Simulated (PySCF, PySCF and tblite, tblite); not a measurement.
# C5H8O3: a path driven as rotation about a bond, and NMR exchange, part 2 of 2

PySCF and tblite. Atoms count from 0. The steps go on from the part before.

## (8) Shieldings, end: PBE/pcSseg-1

Job settings and geometry (Å):

```
{"job": {"kind": "nmr", "xc": "PBE", "basis": "pcSseg-1", "pop": false}, "charge": 0, "multiplicity": 1}
C      2.665814     0.453978     0.534171
O      1.834355    -0.167252     1.489337
C      0.529486    -0.392080     1.255789
O     -0.103957    -0.940243     2.152132
C     -0.077403     0.000753     0.003608
C     -1.397822    -0.233010    -0.219672
C     -2.079549     0.149943    -1.493704
O     -2.187333    -0.815544     0.664628
H      2.726359    -0.132314    -0.386732
H      3.651196     0.499977     0.995353
H      2.326997     1.468334     0.306833
H      0.507022     0.479031    -0.760255
H     -1.391647     0.625791    -2.184390
H     -2.505305    -0.739450    -1.954764
H     -2.902638     0.826836    -1.271996
H     -1.635022    -1.026837     1.469129
```

Standard output:

```text
coarse grid: 13648 points
cycle   1  E = -420.1521960438  dE =  1.207e+00  |g| = 1.151e+00  |ddm| = 3.611e+00
cycle   2  E = -419.0632158679  dE =  1.089e+00  |g| = 2.561e+00  |ddm| = 3.443e+00
cycle   3  E = -420.3077111040  dE = -1.244e+00  |g| = 6.441e-01  |ddm| = 2.962e+00
cycle   4  E = -420.3940642192  dE = -8.635e-02  |g| = 1.758e-01  |ddm| = 6.112e-01
cycle   5  E = -420.3969581910  dE = -2.894e-03  |g| = 1.110e-01  |ddm| = 1.971e-01
cycle   6  E = -420.3994586569  dE = -2.500e-03  |g| = 2.358e-02  |ddm| = 1.080e-01
cycle   7  E = -420.3995493174  dE = -9.066e-05  |g| = 1.139e-02  |ddm| = 2.306e-02
cycle   8  E = -420.3995751148  dE = -2.580e-05  |g| = 4.233e-03  |ddm| = 1.282e-02
cycle   9  E = -420.3995795114  dE = -4.397e-06  |g| = 7.256e-04  |ddm| = 4.522e-03
final grid: 132640 points
cycle  10  E = -420.5033896346  dE = -1.182e-05  |g| = 2.530e-02  |ddm| = 5.787e-02
cycle  11  E = -420.5028889028  dE =  5.007e-04  |g| = 5.678e-02  |ddm| = 5.781e-02
cycle  12  E = -420.5034971167  dE = -6.082e-04  |g| = 8.367e-03  |ddm| = 4.659e-02
cycle  13  E = -420.5035108731  dE = -1.376e-05  |g| = 1.930e-03  |ddm| = 6.937e-03
cycle  14  E = -420.5035115625  dE = -6.895e-07  |g| = 4.871e-04  |ddm| = 1.986e-03
cycle  15  E = -420.5035116089  dE = -4.636e-08  |g| = 1.870e-04  |ddm| = 5.032e-04
cycle  16  E = -420.5035116156  dE = -6.683e-09  |g| = 8.009e-05  |ddm| = 2.243e-04
cycle  17  E = -420.5035116172  dE = -1.612e-09  |g| = 1.641e-05  |ddm| = 9.209e-05
cycle  18  E = -420.5035116172  dE = -6.321e-11  |g| = 3.374e-06  |ddm| = 1.721e-05
converged SCF energy = -420.5035116172

GIAO shielding tensors (ppm)
atom      isotropic    diamagn.    paramagn.     s11        s22        s33       span
  0 C      126.646     246.785    -120.139    101.579    102.464    175.894     74.315
  1 O      149.283     395.262    -245.979    -32.568    229.821    250.597    283.165
  2 C        8.166     248.785    -240.619    -64.463     23.198     65.764    130.228
  3 O      -28.069     404.698    -432.766   -236.147   -114.507    266.448    502.595
  4 C       98.450     264.939    -166.489     16.574    125.128    153.649    137.075
  5 C        0.225     253.371    -253.145    -99.775     -4.475    104.926    204.700
  6 C      157.417     249.003     -91.586    138.365    147.841    186.044     47.679
  7 O      131.522     392.762    -261.240     -6.542     94.084    307.023    313.565
  8 H       27.784      30.790      -3.005     24.694     26.005     32.654      7.961
  9 H       27.506      27.292       0.214     23.578     26.053     32.887      9.310
 10 H       27.783      30.739      -2.956     24.691     26.007     32.651      7.960
 11 H       26.828      38.262     -11.434     23.435     24.881     32.167      8.732
 12 H       30.056      30.903      -0.847     26.246     29.805     34.118      7.872
 13 H       29.413      27.828       1.585     26.149     27.366     34.724      8.575
 14 H       29.416      27.774       1.642     26.146     27.376     34.726      8.581
 15 H       17.984      33.072     -15.087      5.981     17.498     30.474     24.493
```

It took 41 s on 1 thread of AMD EPYC 7B13, shared host; peak memory 0.69 GiB.

In short: HOMO -5.99 eV, LUMO -1.86 eV; dipole 4.30 D.

## (9) The path in numbers

Job settings and geometry (Å):

```
{"job": {"smiles": "COC(=O)C=C(C)O", "charge": 0, "mult": 1, "motion": "rotation", "what": "ester", "atoms": [2, 1], "drives": [{"terms": [["t", [3, 2, 1, 0], 0.5], ["t", [4, 2, 1, 0], 0.5]], "by": 180, "n": 12}], "study": "path", "level": {"kind": "nmr", "xc": "PBE", "basis": "pcSseg-1"}, "fields": [60, 80, 100], "first": 1, "seed": 868, "kind": "path"}, "charge": 0, "multiplicity": 1}
C      2.954771     0.321559     1.174023
O      1.868751     0.696390     0.342556
C      0.762001    -0.052797     0.444920
O      0.684257    -1.008127     1.210136
C     -0.301776     0.384058    -0.428329
C     -1.491054    -0.265712    -0.448370
C     -2.626693     0.140694    -1.329568
O     -1.744587    -1.319851     0.316272
H      3.273888    -0.698227     0.947125
H      2.664106     0.371217     2.225838
H      3.754433     1.027400     0.964965
H     -0.113796     1.236316    -1.054822
H     -2.366909     1.007028    -1.927970
H     -2.892747    -0.689772    -1.981017
H     -3.497023     0.365681    -0.715811
H     -0.935219    -1.506913     0.858373
```

Standard output:

```text
stationary points (kcal/mol above the start)
  n  kind          group   xTB      DFT    lowest mode
  0  minimum      Cs       0.00     0.00      58.4
  1  saddle       C1      12.96    12.02    -136.6
  2  minimum      Cs       6.06     5.79      50.5

GFN2-xTB energies: T/K, barrier G, reaction G (kcal/mol), k forward, k back (1/s)
 150.00    12.51     6.20   3.68e-06   4.03e+03
 200.00    12.57     6.24      0.152   1.01e+06
 250.00    12.65     6.28       91.8   2.85e+07
 298.15    12.73     6.31   5.84e+03   2.48e+08
 350.00    12.82     6.35   1.44e+05   1.32e+09
 400.00    12.92     6.37   1.45e+06   4.41e+09
 500.00    13.14     6.42   3.76e+07    2.4e+10

PBE/pcSseg-1 + D3(BJ) energies: T/K, barrier G, reaction G (kcal/mol), k forward, k back (1/s)
 150.00    11.58     5.93   8.52e-05   3.67e+04
 200.00    11.64     5.97        1.6   5.31e+06
 250.00    11.71     6.00        605   1.07e+08
 298.15    11.79     6.04   2.84e+04   7.54e+08
 350.00    11.88     6.07   5.54e+05    3.4e+09
 400.00    11.98     6.09   4.73e+06   1.01e+10
 500.00    12.20     6.14   9.66e+07   4.65e+10
```

Barriers by level (kcal/mol; entropies in cal/(mol K)). Zero-point and thermal terms come from xTB in every row. ΔG‡ leaves symmetry out; the rate counts equivalent paths (a factor of 2); effective ΔG‡, where given, is the barrier that would give that rate by Eyring's equation alone:

```
                level    ΔE‡  with zero-point    ΔH‡   ΔS‡  ΔG‡ (298 K)  ΔE of reaction  k at 298 K (1/s)  effective ΔG‡
             GFN2-xTB  12.96            12.41  12.00  -2.4        12.73            6.06           5.8e+03          12.32
PBE/pcSseg-1 + D3(BJ)  12.02            11.48  11.07  -2.4        11.79            5.79           2.8e+04          11.38
```

Sites that the driver pairs across this motion, and where their lines would merge (no couplings; faster rotations, inversion at nitrogen or exchange between molecules can average them sooner):

```
nucleus        sites: shielding (ppm)  proton frequency (MHz)  spread (Hz)  coalescence (K)  lines at 298 K
    ¹³C      C4: 89.9; C4 (end): 98.5                     100          216        not given               –
    ¹⁷O    O3: -14.5; O3 (end): -28.1                     100          184        not given               –
    ¹⁷O    O7: 143.4; O7 (end): 131.5                     100          161        not given               –
    ¹⁷O    O1: 140.5; O1 (end): 149.3                     100          120        not given               –
     ¹H  H15: 18.98; H15 (end): 17.98                     100           99        not given               –
    ¹³C        C5: 2.8; C5 (end): 0.2                     100           64        not given               –
    ¹³C    C0: 129.1; C0 (end): 126.6                     100           62        not given               –
    ¹³C        C2: 6.7; C2 (end): 8.2                     100           38        not given               –
```

A dash: the driver gave no coalescence for this row (it judged the minor form too scarce).

Rows that set an atom against itself at the end compare its shielding in the two forms.

Lines of quadrupolar nuclei are broad, so their coalescence could hardly be seen.

## (10) What came out

This closing draws on all 2 parts.

| quantity | value |
| --- | --- |
| barrier (PBE/pcSseg-1 + D3(BJ)) | ΔE‡ 12.0, ΔG‡(298 K) 11.8 kcal/mol |
| barrier (GFN2-xTB) | ΔE‡ 13.0 kcal/mol |
| rate at 298 K | 2.8e+04 s⁻¹ |
| end of the path | 5.8 kcal/mol from the start |

DFT puts the top 12.0 kcal/mol above the start (xTB: 13.0); the rate from the DFT barrier is 2.8e+04 s⁻¹ at 298 K. An error of 1.4 kcal/mol changes that rate tenfold.
